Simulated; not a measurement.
# BaBi2O6: a trial structure relaxed, part 2 of 3

The task: take a trial cell of BaBi2O6 to zero force and stress.

DFT PBE, scalar-relativistic, plane waves, PAW. The steps go on from the part before.

## (3) Rough relaxation on the coarse mesh

The input, input.yaml:

```yaml
crystal:
  lattice:
    - [0.0, 4.53193584, 4.53193584]
    - [4.53193584, 0.0, 4.53193584]
    - [4.53193584, 4.53193584, 0.0]
  atoms:
    - { symbol: Ba, position: [0.0, 0.0, 0.0] }
    - { symbol: Bi, position: [0.75, 0.75, 0.75] }
    - { symbol: Bi, position: [0.25, 0.25, 0.25] }
    - { symbol: O, position: [0.5, 0.0, 0.0] }
    - { symbol: O, position: [0.0, 0.5, 0.5] }
    - { symbol: O, position: [0.0, 0.5, 0.0] }
    - { symbol: O, position: [0.5, 0.0, 0.5] }
    - { symbol: O, position: [0.0, 0.0, 0.5] }
    - { symbol: O, position: [0.5, 0.5, 0.0] }
basis:
  ecutwfc: 420
kpoints:
  mp_grid: { grid: [4, 4, 4] }
hamiltonian:
  xc: pbe
scf:
  occupations: { method: gaussian, width: 0.1 }
  lower_state_search: "off"
output:
  forces: true
  stress: true
  eigenvalues: true
relax:
  adjacent_minimum: "off"
  f_tol: 0.04
  max_steps: 70
  cell: { stress_tol: 0.4 }
```

On the command line:

```sh
dft run input.yaml --threads 1 --pin off --max-ram 2048MiB --backend cpu --events-out ev --progress --plain --runs-dir out
```

Output:

```text
Warning: RAYON_NUM_THREADS=1 ignored (pool sized by the plan → 1); use --threads N
Engine: dft, aarch64-unknown-linux-gnu
Pseudopotentials: kind: paw
Pseudopotential: Ba, paw, valence charge 10, recommended cutoff 420 eV (normal), Ba.paw
Pseudopotential: Bi, paw, valence charge 15, recommended cutoff 420 eV (normal), Bi.paw
Pseudopotential: O, paw, valence charge 6, recommended cutoff 420 eV (normal), O.paw
Functional definition: PBE
  parameter kappa = 0.804
  parameter beta = 0.06672455060314922
  exchange = pbe_x(kappa = kappa, mu = beta*pi^2/3)
  correlation = pbe_c(beta = beta)
Crystal: 9 atoms, lattice volume = 186.158 Å³
Basis set: ecut = 420 eV, 3695 PW (Γ), exchange–correlation on 90×90×90 points (8 copies of the dense FFT grid, shifted against one another)
Bands: 47, of which v1, the nominal top of the filled ones, is band 38 counted from 1 (37 counted from 0)
Symmetry: 48 space group operations
Space group: Fm-3m (ITA 225), of the structure as read, at distance tolerance 5.7e-5 Å
k-points: 8 of 64
Non-local potential: Ba, projectors of the file, l = 0: 3, l = 1: 2, l = 2: 2, l = 3: 2
Non-local potential: Bi, projectors of the file, l = 0: 2, l = 1: 2, l = 2: 2, l = 3: 2
Non-local potential: O, projectors of the file, l = 0: 2, l = 1: 2, l = 2: 1
PAW form: soft (Blöchl's): semilocal exchange-correlation on the pseudo side does not see the compensation charge
PAW one-centre angular grid: Ba, 194 points (default); XC on 64 Gauss nodes
PAW one-centre angular grid: Bi, 590 points (default); XC on 64 Gauss nodes
PAW one-centre angular grid: O, 110 points (default); XC on 64 Gauss nodes
Initial density: superposition of atomic densities (neutral atoms: chi_scale 0, normalization atom), corrected by the library's trained network
Initial wavefunctions: pseudopotential atomic-orbital guess
Functional: x = pbe(κ = 0.804, μ = 0.2195149727645171), c = pbe(β = 0.06672455060314922)
SCF iter   1: F=—  HF=-34141.403096 eV  |F-HF|=—  |Δ(HF+E_count)|=         —  Δρ=3.30e-3  dr2=1.44e-2  ethr=1.77e-3  ⟨swp⟩=8.0  Hψ=1845  notcnv=0  defer=10
preconditioner: auto → LDOS  [metal: Δε(μ)=0.027 eV  Ē_g=16.027 eV  σ=0.100 eV  W_gap=0.15  n_scr=50 (ndim 8)  ℏωp=23.7 eV  f_vac=0.159  D(μ)=11.76/eV (n_scr^D=112)  β→1.0]
SCF iter   2: F=—  HF=-34141.404115 eV  |F-HF|=—  |Δ(HF+E_count)|=   1.02e-3  Δρ=8.82e-4  dr2=1.61e-3  ethr=1.89e-5  ⟨swp⟩=2.4  Hψ=764  notcnv=0  defer=19
SCF iter   3: F=—  HF=-34141.403906 eV  |F-HF|=—  |Δ(HF+E_count)|=   2.09e-4  Δρ=4.41e-4  dr2=2.50e-4  ethr=2.11e-6  ⟨swp⟩=2.0  Hψ=655  notcnv=0  defer=19
SCF iter   4: F=—  HF=-34141.403859 eV  |F-HF|=—  |Δ(HF+E_count)|=   4.72e-5  Δρ=7.01e-5  dr2=6.82e-6  ethr=3.29e-7  ⟨swp⟩=2.0  Hψ=632  notcnv=0  defer=19
SCF iter   5: F=—  HF=-34141.403990 eV  |F-HF|=—  |Δ(HF+E_count)|=   1.31e-4  Δρ=1.38e-5  dr2=1.87e-7  ethr=8.97e-9  ⟨swp⟩=2.0  Hψ=496  notcnv=0  defer=19
SCF iter   6: F=-34141.403990 eV  HF=-34141.403990 eV  |F-HF|=1.94e-8  |Δ(HF+E_count)|=   2.32e-7  Δρ=3.72e-6  dr2=2.54e-8  ethr=1.32e-10  ⟨swp⟩=11.9  Hψ=2034  notcnv=0
SCF 1 converged in 6 iterations: F = -34141.403990 eV  dr2 = 2.54e-8
relax step   1: F+E_penalty+E_count = -34141.40399025 eV  Δ(F+E_penalty+E_count) = +0.000e0 eV  max|allowed force component| = 2.088e-19 eV/Å  Δτ_max = 0.0000 Å  P = -10.789 GPa  Ω = 186.158 Å³  (6 SCF iters, dr2 threshold 1.00e-7 eV, accepted)
Crystal: 9 atoms, lattice volume = 160.238 Å³
Basis set: ecut = 420 eV, 3119 PW (Γ), exchange–correlation on 90×90×90 points (8 copies of the dense FFT grid, shifted against one another)
Initial density: handed on by an earlier stage of this run
Initial wavefunctions: those handed on with the density
iter 1 solved again at ethr=4.11e-4 eV; its pass at ethr=3.10e-3 eV (dr2=3.13e-1 eV) is discarded
SCF iter   1: F=—  HF=-34142.824389 eV  |F-HF|=—  |Δ(HF+E_count)|=         —  Δρ=1.37e-2  dr2=3.12e-1  ethr=4.11e-4  ⟨swp⟩=2.1  Hψ=2212  notcnv=0
preconditioner: auto → LDOS  [metal: Δε(μ)=0.084 eV  Ē_g=16.794 eV  σ=0.100 eV  W_gap=0.45  n_scr=26 (ndim 8)  ℏωp=25.6 eV  f_vac=0.126  D(μ)=5.77/eV (n_scr^D=58)  β→1.0]
SCF iter   2: F=—  HF=-34142.752807 eV  |F-HF|=—  |Δ(HF+E_count)|=   7.16e-2  Δρ=7.96e-3  dr2=7.96e-2  ethr=4.11e-4  ⟨swp⟩=4.2  Hψ=855  notcnv=0  defer=3
SCF iter   3: F=—  HF=-34142.736949 eV  |F-HF|=—  |Δ(HF+E_count)|=   1.59e-2  Δρ=2.27e-3  dr2=8.69e-3  ethr=1.05e-4  ⟨swp⟩=2.5  Hψ=740  notcnv=0  defer=19
SCF iter   4: F=—  HF=-34142.734498 eV  |F-HF|=—  |Δ(HF+E_count)|=   2.45e-3  Δρ=4.21e-4  dr2=2.65e-4  ethr=1.14e-5  ⟨swp⟩=2.0  Hψ=659  notcnv=0  defer=19
SCF iter   5: F=—  HF=-34142.734639 eV  |F-HF|=—  |Δ(HF+E_count)|=   1.41e-4  Δρ=1.07e-4  dr2=1.30e-5  ethr=3.48e-7  ⟨swp⟩=2.0  Hψ=652  notcnv=0  defer=19
SCF iter   6: F=-34142.734651 eV  HF=-34142.734650 eV  |F-HF|=4.88e-7  |Δ(HF+E_count)|=   1.13e-5  Δρ=1.85e-5  dr2=3.16e-7  ethr=1.18e-9  ⟨swp⟩=11.8  Hψ=2440  notcnv=0
SCF 2 converged in 6 iterations: F = -34142.734651 eV  dr2 = 3.16e-7
relax step   2: F+E_penalty+E_count = -34142.73465096 eV  Δ(F+E_penalty+E_count) = -1.331e0 eV  max|allowed force component| = 8.256e-18 eV/Å  Δτ_max = 0.0000 Å  P = -3.322 GPa  Ω = 160.238 Å³  energy of the carried Pulay correction = +7.365e-2 eV  (6 SCF iters, dr2 threshold 9.00e-7 eV, accepted)
Crystal: 9 atoms, lattice volume = 150.910 Å³
Basis set: ecut = 420 eV, 2891 PW (Γ), exchange–correlation on 90×90×90 points (8 copies of the dense FFT grid, shifted against one another)
iter 1 solved again at ethr=7.52e-5 eV; its pass at ethr=3.10e-3 eV (dr2=5.72e-2 eV) is discarded
SCF iter   1: F=—  HF=-34142.812774 eV  |F-HF|=—  |Δ(HF+E_count)|=         —  Δρ=6.29e-3  dr2=5.80e-2  ethr=7.52e-5  ⟨swp⟩=1.9  Hψ=2024  notcnv=0
preconditioner: auto → LDOS  [insulator: Δε(μ)=0.097 eV  Ē_g=17.248 eV  σ=0.100 eV  W_gap=0.51  n_scr=26 (ndim 8)  ℏωp=26.4 eV  f_vac=0.125  D(μ)=5.51/eV (n_scr^D=50)  ε∞_Penn≈3.3  β→1.0]
SCF iter   2: F=—  HF=-34142.796862 eV  |F-HF|=—  |Δ(HF+E_count)|=   1.59e-2  Δρ=2.82e-3  dr2=4.84e-3  ethr=7.52e-5  ⟨swp⟩=2.5  Hψ=663  notcnv=0
SCF iter   3: F=—  HF=-34142.796984 eV  |F-HF|=—  |Δ(HF+E_count)|=   1.22e-4  Δρ=5.67e-4  dr2=4.06e-4  ethr=6.37e-6  ⟨swp⟩=2.0  Hψ=718  notcnv=0
SCF iter   4: F=—  HF=-34142.797046 eV  |F-HF|=—  |Δ(HF+E_count)|=   6.14e-5  Δρ=9.06e-5  dr2=1.36e-5  ethr=5.34e-7  ⟨swp⟩=2.0  Hψ=504  notcnv=0
SCF iter   5: F=-34142.797045 eV  HF=-34142.797046 eV  |F-HF|=2.54e-7  |Δ(HF+E_count)|=   6.26e-9  Δρ=2.46e-5  dr2=8.16e-7  ethr=1.18e-9  ⟨swp⟩=11.6  Hψ=2350  notcnv=0
SCF 3 converged in 5 iterations: F = -34142.797045 eV  dr2 = 8.16e-7
relax step   3: F+E_penalty+E_count = -34142.79704531 eV  Δ(F+E_penalty+E_count) = -6.239e-2 eV  max|allowed force component| = 7.517e-18 eV/Å  Δτ_max = 0.0000 Å  P = +2.482 GPa  Ω = 150.910 Å³  energy of the carried Pulay correction = +1.029e-1 eV  (5 SCF iters, dr2 threshold 9.00e-7 eV, accepted)
Crystal: 9 atoms, lattice volume = 154.762 Å³
Basis set: ecut = 420 eV, 2975 PW (Γ), exchange–correlation on 90×90×90 points (8 copies of the dense FFT grid, shifted against one another)
iter 1 solved again at ethr=1.53e-5 eV; its pass at ethr=3.10e-3 eV (dr2=1.17e-2 eV) is discarded
SCF iter   1: F=—  HF=-34142.815863 eV  |F-HF|=—  |Δ(HF+E_count)|=         —  Δρ=2.79e-3  dr2=1.19e-2  ethr=1.53e-5  ⟨swp⟩=1.9  Hψ=2070  notcnv=0
preconditioner: auto → LDOS  [insulator: Δε(μ)=0.097 eV  Ē_g=17.103 eV  σ=0.100 eV  W_gap=0.51  n_scr=26 (ndim 8)  ℏωp=26.0 eV  f_vac=0.134  D(μ)=5.16/eV (n_scr^D=50)  ε∞_Penn≈3.3  β→1.0]
SCF iter   2: F=—  HF=-34142.813056 eV  |F-HF|=—  |Δ(HF+E_count)|=   2.81e-3  Δρ=1.79e-3  dr2=3.00e-3  ethr=1.53e-5  ⟨swp⟩=2.0  Hψ=642  notcnv=0
SCF iter   3: F=—  HF=-34142.812623 eV  |F-HF|=—  |Δ(HF+E_count)|=   4.33e-4  Δρ=4.26e-4  dr2=2.76e-4  ethr=3.95e-6  ⟨swp⟩=2.1  Hψ=573  notcnv=0
SCF iter   4: F=—  HF=-34142.812626 eV  |F-HF|=—  |Δ(HF+E_count)|=   3.39e-6  Δρ=8.31e-5  dr2=9.26e-6  ethr=3.63e-7  ⟨swp⟩=2.0  Hψ=670  notcnv=0
SCF iter   5: F=-34142.812626 eV  HF=-34142.812626 eV  |F-HF|=4.80e-7  |Δ(HF+E_count)|=   2.40e-7  Δρ=1.84e-5  dr2=2.81e-7  ethr=1.18e-9  ⟨swp⟩=10.2  Hψ=2154  notcnv=0
SCF 4 converged in 5 iterations: F = -34142.812626 eV  dr2 = 2.81e-7
relax step   4: F+E_penalty+E_count = -34142.81262622 eV  Δ(F+E_penalty+E_count) = -1.558e-2 eV  max|allowed force component| = 6.312e-18 eV/Å  Δτ_max = 0.0000 Å  P = -0.131 GPa  Ω = 154.762 Å³  energy of the carried Pulay correction = +9.065e-2 eV  (5 SCF iters, dr2 threshold 9.00e-7 eV, accepted)
Initial wavefunctions: pseudopotential atomic-orbital guess (no wavefunctions were taken with the density)
iter 1 solved again at ethr=7.28e-7 eV; its pass at ethr=3.10e-3 eV (dr2=5.53e-4 eV) is discarded
SCF iter   1: F=—  HF=-34142.774145 eV  |F-HF|=—  |Δ(HF+E_count)|=         —  Δρ=7.78e-4  dr2=1.30e-4  ethr=7.28e-7  ⟨swp⟩=3.5  Hψ=2798  notcnv=0
preconditioner: auto → LDOS  [metal: Δε(μ)=0.096 eV  Ē_g=17.098 eV  σ=0.100 eV  W_gap=0.50  n_scr=26 (ndim 8)  ℏωp=26.0 eV  f_vac=0.133  D(μ)=5.22/eV (n_scr^D=50)  β→1.0]
SCF iter   2: F=—  HF=-34142.774394 eV  |F-HF|=—  |Δ(HF+E_count)|=   2.49e-4  Δρ=2.92e-4  dr2=8.47e-5  ethr=1.71e-7  ⟨swp⟩=2.0  Hψ=595  notcnv=0
SCF iter   3: F=—  HF=-34142.774375 eV  |F-HF|=—  |Δ(HF+E_count)|=   1.94e-5  Δρ=6.89e-5  dr2=5.29e-6  ethr=1.11e-7  ⟨swp⟩=2.2  Hψ=624  notcnv=0
SCF iter   4: F=—  HF=-34142.774499 eV  |F-HF|=—  |Δ(HF+E_count)|=   1.25e-4  Δρ=1.12e-5  dr2=7.67e-8  ethr=6.96e-9  ⟨swp⟩=2.0  Hψ=662  notcnv=0
SCF iter   5: F=—  HF=-34142.774499 eV  |F-HF|=—  |Δ(HF+E_count)|=   2.44e-8  Δρ=2.83e-6  dr2=7.28e-9  ethr=1.01e-10  ⟨swp⟩=2.0  Hψ=641  notcnv=0
SCF iter   6: F=-34142.774499 eV  HF=-34142.774499 eV  |F-HF|=4.00e-10  |Δ(HF+E_count)|=   3.11e-9  Δρ=6.23e-7  dr2=3.12e-10  ethr=7.58e-12  ⟨swp⟩=7.9  Hψ=1669  notcnv=0
SCF 5 converged in 6 iterations: F = -34142.774499 eV  dr2 = 3.12e-10
relax step   5: F+E_penalty+E_count = -34142.77449947 eV  Δ(F+E_penalty+E_count) = +3.813e-2 eV  max|allowed force component| = 7.517e-18 eV/Å  Δτ_max = 0.0000 Å  P = -0.600 GPa  Ω = 154.762 Å³  stress off target by 6.00e-1 GPa  SCF on the basis re-selected at this cell (its energy is not comparable with the rows above)  (6 SCF iters)
basis re-selected at this cell: Δ(F+E_penalty+E_count) = +3.813e-2 eV, ΔP = -0.469 GPa vs the last step (what re-selecting the basis moved, of the pressure what is left beyond the Pulay correction that the steps carried, after the strain that the cell walked since its last selection, with what the two solves' SCF thresholds leave and, on support functions, any second-order correction that the steps lacked; it is no measure of the basis error at this ecutwfc). This SCF's stress stands 6.00e-1 GPa from its target on what of the cell is left free (relax.cell.stress_tol is 4.00e-1 GPa) and its largest allowed force component is 7.52e-18 eV/Å (relax.f_tol is 4.00e-2 eV/Å): not within both, so this SCF does not close the relaxation
Crystal: 9 atoms, lattice volume = 153.836 Å³
iter 1 solved again at ethr=9.02e-7 eV; its pass at ethr=3.10e-3 eV (dr2=6.86e-4 eV) is discarded
SCF iter   1: F=—  HF=-34142.779277 eV  |F-HF|=—  |Δ(HF+E_count)|=         —  Δρ=6.55e-4  dr2=6.23e-4  ethr=9.02e-7  ⟨swp⟩=2.1  Hψ=1690  notcnv=0
preconditioner: auto → LDOS  [insulator: Δε(μ)=0.096 eV  Ē_g=17.135 eV  σ=0.100 eV  W_gap=0.50  n_scr=26 (ndim 8)  ℏωp=26.1 eV  f_vac=0.131  D(μ)=5.23/eV (n_scr^D=50)  ε∞_Penn≈3.3  β→1.0]
SCF iter   2: F=—  HF=-34142.779125 eV  |F-HF|=—  |Δ(HF+E_count)|=   1.51e-4  Δρ=3.95e-4  dr2=1.32e-4  ethr=8.19e-7  ⟨swp⟩=2.0  Hψ=595  notcnv=0
SCF iter   3: F=—  HF=-34142.779110 eV  |F-HF|=—  |Δ(HF+E_count)|=   1.51e-5  Δρ=8.96e-5  dr2=1.20e-5  ethr=1.74e-7  ⟨swp⟩=2.4  Hψ=578  notcnv=0
SCF iter   4: F=-34142.779107 eV  HF=-34142.779108 eV  |F-HF|=1.81e-7  |Δ(HF+E_count)|=   2.72e-6  Δρ=1.79e-5  dr2=4.45e-7  ethr=1.18e-9  ⟨swp⟩=7.0  Hψ=2071  notcnv=0
SCF 6 converged in 4 iterations: F = -34142.779107 eV  dr2 = 4.45e-7
relax step   6: F+E_penalty+E_count = -34142.77910741 eV  Δ(F+E_penalty+E_count) = -4.608e-3 eV  max|allowed force component| = 8.160e-18 eV/Å  Δτ_max = 0.0000 Å  P = +0.023 GPa  Ω = 153.836 Å³  energy of the carried Pulay correction = +2.936e-3 eV  (4 SCF iters, dr2 threshold 8.99e-7 eV, accepted)
iter 1 solved again at ethr=7.89e-7 eV; its pass at ethr=3.10e-3 eV (dr2=6.00e-4 eV) is discarded
SCF iter   1: F=—  HF=-34142.775676 eV  |F-HF|=—  |Δ(HF+E_count)|=         —  Δρ=5.37e-5  dr2=1.00e-6  ethr=7.89e-7  ⟨swp⟩=3.5  Hψ=2806  notcnv=0
eigensolver tolerance schedule: the retry pair's looser diagonalisation over-reported the residual by 596.98 of it (diagonalisation noise at 0.18 of the residual, at the tolerance the schedule requests for it); recorded, not acted on — ethr = c·dr2/N_el stays at c = 1.0e-1
preconditioner: auto → LDOS  [insulator: Δε(μ)=0.097 eV  Ē_g=17.136 eV  σ=0.100 eV  W_gap=0.50  n_scr=26 (ndim 8)  ℏωp=26.1 eV  f_vac=0.132  D(μ)=5.21/eV (n_scr^D=50)  ε∞_Penn≈3.3  β→1.0]
SCF iter   2: F=—  HF=-34142.775757 eV  |F-HF|=—  |Δ(HF+E_count)|=   8.13e-5  Δρ=2.67e-5  dr2=9.32e-7  ethr=1.32e-9  ⟨swp⟩=3.0  Hψ=871  notcnv=0
SCF iter   3: F=—  HF=-34142.775757 eV  |F-HF|=—  |Δ(HF+E_count)|=   3.10e-7  Δρ=5.91e-6  dr2=2.69e-8  ethr=1.23e-9  ⟨swp⟩=2.0  Hψ=670  notcnv=0
SCF iter   4: F=-34142.775757 eV  HF=-34142.775757 eV  |F-HF|=4.22e-10  |Δ(HF+E_count)|=   7.63e-9  Δρ=1.12e-6  dr2=1.30e-9  ethr=7.58e-12  ⟨swp⟩=9.5  Hψ=2023  notcnv=0
SCF 7 converged in 4 iterations: F = -34142.775757 eV  dr2 = 1.30e-9
relax step   7: F+E_penalty+E_count = -34142.77575677 eV  Δ(F+E_penalty+E_count) = +3.351e-3 eV  max|allowed force component| = 7.646e-18 eV/Å  Δτ_max = 0.0000 Å  P = -0.002 GPa  Ω = 153.836 Å³  stress off target by 2.08e-3 GPa  SCF on the basis re-selected at this cell (its energy is not comparable with the rows above)  (4 SCF iters)
basis re-selected at this cell: Δ(F+E_penalty+E_count) = +3.351e-3 eV, ΔP = -0.026 GPa vs the last step (what re-selecting the basis moved, of the pressure what is left beyond the Pulay correction that the steps carried, after the strain that the cell walked since its last selection, with what the two solves' SCF thresholds leave and, on support functions, any second-order correction that the steps lacked; it is no measure of the basis error at this ecutwfc). This SCF's stress stands 2.08e-3 GPa from its target on what of the cell is left free (relax.cell.stress_tol is 4.00e-1 GPa) and its largest allowed force component is 7.65e-18 eV/Å (relax.f_tol is 4.00e-2 eV/Å): within both
SCF converged after 4 iterations
Free energy (F): -34142.775757 eV
Harris-Foulkes:  -34142.775757 eV  (|F-HF|=4.22e-10)
Internal energy: -34142.749726 eV  (E = F + TS)
E sigma→0 (E₀):  -34142.762741 eV
Entropy (-TS):   -0.026031 eV (-2.892 meV/atom)
Fermi energy:    6.368957 eV
--- Per-component energies (eV) ---
  E_band       = -355.564354
  E_kinetic    = 1814.812280
  E_local      = -6311.620110  (includes V_loc(G=0)·N_el)
  E_nonlocal   = 1486.329051
  E_hartree    = 2237.322403
  E_xc         = -904.505372
  E_vxc        = -978.486471  (∫ρ·V_xc dr)
  E_paw        = -27514.170656  (= ΣΔE_a)
  E_vpaw       = -841.255353  (= ΣTr[D̂ρ^β])
  E_aug_tail   = 0.012926  (compensation charges beyond the density's cutoff)
  E_ewald      = -4950.930248
  E_smearing   = -0.026031  (= −TS)
  E_closure    = -0.000000  (closes the sum)
  Σ components = -34142.775757   (vs F -34142.775757, Δ=0.00e0)
--- Forces (eV/Å), atoms counted from 1 ---
  atom   1  Ba    -0.00000000     0.00000000     0.00000000
  atom   2  Bi    -0.00000000    -0.00000000    -0.00000000
  atom   3  Bi     0.00000000     0.00000000     0.00000000
  atom   4  O      0.00000000    -0.00000000    -0.00000000
  atom   5  O      0.00000000    -0.00000000    -0.00000000
  atom   6  O      0.00000000    -0.00000000    -0.00000000
  atom   7  O      0.00000000    -0.00000000     0.00000000
  atom   8  O      0.00000000    -0.00000000     0.00000000
  atom   9  O      0.00000000    -0.00000000    -0.00000000
  max |Σ_I F_I| component: 1.45e-18 eV/Å
--- Stress (GPa, compression-positive) ---
       -0.002075       0.000000      -0.000000
       -0.000000      -0.002075      -0.000000
       -0.000000      -0.000000      -0.002075
  P = ⅓ Tr σ = -0.0021 GPa (-0.021 kbar)
--- Band table (eV; the first three rows and the last of 8) ---
  k-point 0: bands = ["-18.7281", "-16.0266", "-16.0266", "-15.6572", "-15.6572", "-15.4449", "-15.4449", "-15.4449", "-15.4186", "-15.4186", "-15.4186", "-11.7511", "-10.1906", "-10.1906", "-10.1906", "-8.6818", "-8.6818", "-5.1212", "-4.0984", "-4.0984", "-4.0984", "1.2641", "1.2641", "1.2641", "1.9073", "4.6391", "4.6391", "4.6391", "5.3385", "5.3385", "5.4492", "5.4492", "5.4492", "5.5817", "5.5817", "5.5817", "6.4399", "6.4399", "6.4399", "11.1291", "11.1291", "11.1291", "11.5662", "13.0203", "13.0203", "13.1460", "14.7683"]
  k-point 1: bands = ["-18.7244", "-15.9786", "-15.9786", "-15.7183", "-15.7183", "-15.4410", "-15.4410", "-15.4396", "-15.4223", "-15.4223", "-15.4222", "-11.6037", "-10.5389", "-9.9922", "-9.9922", "-8.9351", "-8.9351", "-4.4629", "-4.0395", "-4.0395", "-3.9208", "-0.7696", "1.7534", "1.7534", "3.6034", "4.4456", "4.5137", "4.5137", "4.7336", "4.7336", "5.2560", "5.2560", "5.5423", "5.6109", "5.6109", "5.7685", "6.2113", "6.2113", "6.3254", "9.6083", "12.0478", "12.0478", "12.6701", "13.3824", "13.3824", "13.7440", "14.7970"]
  k-point 2: bands = ["-18.7206", "-15.8550", "-15.8550", "-15.8549", "-15.8549", "-15.4322", "-15.4322", "-15.4308", "-15.4308", "-15.4305", "-15.4295", "-11.2020", "-11.1195", "-9.4992", "-9.4992", "-9.4803", "-9.4803", "-3.9822", "-3.9822", "-3.7484", "-2.8612", "-2.8560", "2.9865", "2.9865", "3.0601", "3.0601", "3.8903", "4.4517", "4.7139", "4.7139", "5.0960", "5.0960", "5.6728", "5.6782", "5.6782", "6.0155", "6.0155", "6.1735", "7.4104", "7.4231", "12.9245", "12.9245", "13.6303", "14.1981", "14.1981", "14.4045", "14.9185"]
  k-point 7: bands = ["-18.7182", "-15.9594", "-15.9594", "-15.7497", "-15.7497", "-15.4379", "-15.4350", "-15.4313", "-15.4313", "-15.4249", "-15.4241", "-10.8781", "-10.8781", "-10.2488", "-10.1881", "-9.1644", "-9.1644", "-3.8966", "-3.8251", "-3.8251", "-2.2767", "-2.2767", "1.4213", "1.4906", "3.4968", "3.4968", "4.0029", "4.3830", "4.9249", "4.9365", "4.9956", "5.1576", "5.1576", "5.5833", "5.5833", "5.6743", "5.8263", "6.1998", "8.6541", "8.6541", "13.2335", "13.4047", "13.8948", "13.8948", "14.2115", "14.2968", "14.4832"]
--- Relaxed structure (5 steps of the walk, 5 accepted, 2 SCFs on fresh bases) ---
  F+E_penalty+E_count = -34142.77575677 eV   max|allowed force component| = 7.646e-18 eV/Å   (the final SCF, on the basis selected at the relaxed cell)
  cell:  # Å, volume = 153.8359 Å³
    - [2.0293911467398648e-33, 4.252809444135533, 4.252809444135533]
    - [4.252809444135533, 2.9457615302009247e-35, 4.252809444135533]
    - [4.252809444135533, 4.252809444135533, 1.2738430082239067e-35]
  atoms:
    - { symbol: Ba, position: [-2.5424058940402233e-34, 3.1218381684720362e-34, -2.8740309041083003e-35] }
    - { symbol: Bi, position: [0.75, 0.75, 0.75] }
    - { symbol: Bi, position: [0.24999999999999997, 0.24999999999999997, 0.24999999999999997] }
    - { symbol: O, position: [0.49999999999999994, 0.0, 0.0] }
    - { symbol: O, position: [0.0, 0.49999999999999994, 0.4999999999999999] }
    - { symbol: O, position: [0.0, 0.49999999999999994, 0.0] }
    - { symbol: O, position: [0.49999999999999994, 0.0, 0.4999999999999999] }
    - { symbol: O, position: [1.6401712205801401e-34, 1.6401712205801401e-34, 0.49999999999999994] }
    - { symbol: O, position: [0.49999999999999994, 0.49999999999999994, 0.0] }
```

Run time: 56 s. Hardware: 1 thread of Arm Neoverse N1, shared host; peak memory 0.54 GiB.

Step by step:

| step | energy from step 1 (eV/cell) | largest force component (eV/Å) | pressure (GPa) | volume (Å³) |
| --- | --- | --- | --- | --- |
| 1 | 0.0000 | 0.0000 | -10.79 | 186.16 |
| 2 | -1.3307 | 0.0000 | -3.32 | 160.24 |
| 3 | -1.3931 | 0.0000 | 2.48 | 150.91 |
| 4 | -1.4086 | 0.0000 | -0.13 | 154.76 |
| 5 | -1.3705 | 0.0000 | -0.60 | 154.76 |
| 6 | -1.3751 | 0.0000 | 0.02 | 153.84 |
| 7 | -1.3718 | 0.0000 | 0.00 | 153.84 |

Step 1 is the start. Steps 5, 7 each repeat the geometry before them on a plane-wave basis chosen anew, so the energy can jump there without any move.

Lengths and angles in the start's conventional setting:

|  | before | after | change |
| --- | --- | --- | --- |
| a (Å) | 9.064 | 8.506 | -6.2 % |
| b (Å) | 9.064 | 8.506 | -6.2 % |
| c (Å) | 9.064 | 8.506 | -6.2 % |
| volume (Å³/atom) | 20.68 | 17.09 | -17.4 % |
| shortest distance (Å) | 2.266 | 2.126 | -6.2 % |
| space group (0.01 Å) | Fm-3m | Fm-3m | same |

Forces and stress were held to the start's 48 operations: a distortion of lower symmetry was not tested.

(Part 2 of 3 ends here.)
